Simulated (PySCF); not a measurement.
# MP2/STO-3G run of SnS (SMILES [S][Sn])

What is the energy change on altering one bond length of SnS at MP2/STO-3G? Input form: a Python script.

The calculation is run with PySCF 2.14.0.

### 1 The structure to begin with

SnS has 2 atoms, charge 0, and is taken as a singlet. As SMILES, `[S][Sn]`. The bond length is the measured one.

Bond lengths: S1–Sn2 2.209 Å.

### 2 The energy at MP2/STO-3G

mol.xyz

```xyz
2

S      0.000000     0.000000     0.000000
Sn     0.000000     0.000000     2.209026
```

job.py

```python
from pyscf import gto, mp

mol = gto.M(
    atom='mol.xyz',
    basis='sto-3g',
    verbose=3,
    max_memory=1860,
)

mf = mol.RHF()
mf.conv_tol = 1e-10
mf.kernel()
if not mf.converged:
    mf = mf.newton().run(mf.mo_coeff, mf.mo_occ)

pt = mp.MP2(mf, frozen=23).run()
e_tot = pt.e_tot
print('Final energy', e_tot)
```

On the command line:

```console
$ OMP_NUM_THREADS=1 python job.py
```

Output:

```text
converged SCF energy = -6356.44967227922
E(RMP2) = -6356.54363865823  E_corr = -0.0939663790127285
E(SCS-RMP2) = -6356.54156388257  E_corr = -0.0918916033471523
Final energy -6356.543638658231
```

Run time: 0.95 s. Hardware: 1 thread of Arm Neoverse V1, shared host; peak memory 0.12 GiB.

### 3 The distorted shape, same level

input.xyz

```xyz
2
SSn
S      0.000000     0.000000    -1.767174
Sn     0.000000     0.000000     2.209026
```

calc.py

```python
from pyscf import gto, mp

mol = gto.Mole()
mol.atom = 'input.xyz'
mol.basis = 'sto-3g'
mol.verbose = 4
mol.max_memory = 1860
mol.build()

myscf = mol.RHF()
myscf.conv_tol = 1e-10
myscf.kernel()
if not myscf.converged:
    myscf = myscf.newton().run(myscf.mo_coeff, myscf.mo_occ)

pt = mp.MP2(myscf, frozen=23).run()
etot = pt.e_tot
print(f'total energy: {etot:.8f} hartree')
```

On the command line:

```console
$ OMP_NUM_THREADS=1 python calc.py
```

Output:

```text
PySCF version 2.14.0

[INPUT] num. atoms = 2
[INPUT] num. electrons = 66
[INPUT] charge = 0
[INPUT] spin (= nelec alpha-beta = 2S) = 0
[INPUT] symmetry False subgroup None
[INPUT] Mole.unit = angstrom
[INPUT] Symbol           X                Y                Z      unit          X                Y                Z       unit  Magmom
[INPUT]  1 S      0.000000000000   0.000000000000  -1.767174000000 AA    0.000000000000   0.000000000000  -3.339474874452 Bohr   0.0
[INPUT]  2 Sn     0.000000000000   0.000000000000   2.209026000000 AA    0.000000000000   0.000000000000   4.174454142043 Bohr   0.0

nuclear repulsion = 106.468932331372
number of shells = 16
number of NR pGTOs = 108
number of NR cGTOs = 36
basis = sto-3g
ecp = {}

******** <class 'pyscf.scf.hf.RHF'> ********
method = RHF
initial guess = minao
damping factor = 0
level_shift factor = 0
DIIS = <class 'pyscf.scf.diis.CDIIS'>
diis_start_cycle = 1
diis_space = 8
diis_damp = 0
SCF conv_tol = 1e-10
SCF conv_tol_grad = None
SCF max_cycles = 50
direct_scf = True
direct_scf_tol = 1e-13
Set gradient conv threshold to 1e-05
Initial guess from minao.
init E= -6338.5230010639
  HOMO = -0.358034371484587  LUMO = -0.343502462612253  gap/eV = 0.39543
cycle= 1 E= -6355.93300596907  delta_E= -17.4  |g|= 0.423  |ddm|=  2.3
  HOMO = -0.00539206322626959  LUMO = 0.130477579566984  gap/eV = 3.69720
cycle= 2 E= -6352.40572941044  delta_E= 3.53  |g|= 1.75  |ddm|= 4.49
  HOMO = -0.0552355660657227  LUMO = 0.118282527623912  gap/eV = 4.72167
cycle= 3 E= -6355.90120861523  delta_E= -3.5  |g|= 0.445  |ddm|= 4.72
  HOMO = -0.049765870373959  LUMO = 0.110738082732551  gap/eV = 4.36754
cycle= 4 E= -6355.9724285993  delta_E= -0.0712  |g|= 0.381  |ddm|= 0.327
  HOMO = -0.101645250481031  LUMO = 0.174469100015741  gap/eV = 7.51345
cycle= 5 E= -6356.16377744202  delta_E= -0.191  |g|= 0.076  |ddm|= 1.57
  HOMO = -0.0779410820038443  LUMO = 0.167184062820046  gap/eV = 6.67019
cycle= 6 E= -6356.177148726  delta_E= -0.0134  |g|= 0.00641  |ddm|= 0.612
  HOMO = -0.0726103344699359  LUMO = 0.18567268718164  gap/eV = 7.02824
cycle= 7 E= -6356.17719569034  delta_E= -4.7e-05  |g|= 0.00165  |ddm|= 0.0404
  HOMO = -0.0729656686405694  LUMO = 0.184580780582296  gap/eV = 7.00820
cycle= 8 E= -6356.1772027599  delta_E= -7.07e-06  |g|= 0.000459  |ddm|= 0.0125
  HOMO = -0.0731579557885691  LUMO = 0.184704571550993  gap/eV = 7.01680
cycle= 9 E= -6356.17720320353  delta_E= -4.44e-07  |g|= 0.000188  |ddm|= 0.00239
  HOMO = -0.0730951802706393  LUMO = 0.184748678564943  gap/eV = 7.01629
cycle= 10 E= -6356.1772032825  delta_E= -7.9e-08  |g|= 7.5e-05  |ddm|= 0.00107
  HOMO = -0.0730766844587096  LUMO = 0.184749777914309  gap/eV = 7.01582
cycle= 11 E= -6356.17720329784  delta_E= -1.53e-08  |g|= 3.02e-06  |ddm|= 0.000695
  HOMO = -0.0730776202132942  LUMO = 0.18475025705233  gap/eV = 7.01585
cycle= 12 E= -6356.17720329786  delta_E= -2e-11  |g|= 9.41e-08  |ddm|= 2.71e-05
  HOMO = -0.0730776346412188  LUMO = 0.184750293222042  gap/eV = 7.01586
Extra cycle  E= -6356.17720329787  delta_E= -7.28e-12  |g|= 3.9e-08  |ddm|= 4.86e-07
converged SCF energy = -6356.17720329787

******** <class 'pyscf.mp.mp2.RMP2'> ********
nocc = 10, nmo = 13
frozen orbitals 23
E(RMP2) = -6356.20461748294  E_corr = -0.0274141850701748
E(SCS-RMP2) = -6356.21006371173  E_corr = -0.032860413864476
E_corr(same-spin) = -4.22402535389277e-05
E_corr(oppo-spin) = -0.0273719448166359
total energy: -6356.20461748 hartree
```

Wall time 0.93 s (1 thread of Arm Neoverse V1, shared host); peak memory 0.11 GiB.

### 4 Outcome

At MP2/STO-3G, 23 core orbitals frozen:

```
                                                          quantity           value
                                         first shape: total energy  -6356.54364 Eh
                 first shape: dipole moment (Hartree–Fock density)          1.88 D
                  first shape: HOMO energy (Hartree–Fock orbitals)        -5.38 eV
                  first shape: LUMO energy (Hartree–Fock orbitals)         5.07 eV
                first shape: HOMO–LUMO gap (Hartree–Fock orbitals)        10.45 eV
         first shape: correlation energy (23 core orbitals frozen)       -94.0 mEh
                                     distorted shape: total energy  -6356.20462 Eh
             distorted shape: dipole moment (Hartree–Fock density)          1.26 D
              distorted shape: HOMO energy (Hartree–Fock orbitals)        -1.99 eV
              distorted shape: LUMO energy (Hartree–Fock orbitals)         5.03 eV
            distorted shape: HOMO–LUMO gap (Hartree–Fock orbitals)         7.02 eV
     distorted shape: correlation energy (23 core orbitals frozen)       -27.4 mEh
energy change with the S1–Sn2 bond stretched from 2.209 to 3.976 Å        9.225 eV
```

**Reading.** With the S1–Sn2 bond stretched from 2.209 to 3.976 Å the energy rises by 9.23 eV (890 kJ/mol). The first shape isn't relaxed at this level, so the change isn't measured from a minimum. A restricted reference can't describe the breaking bond well at this length. The minimal basis adds a large error of its own. Relativity is left out (first shape) although the molecule holds a heavy atom. Relativity is left out (distorted shape) although the molecule holds a heavy atom.
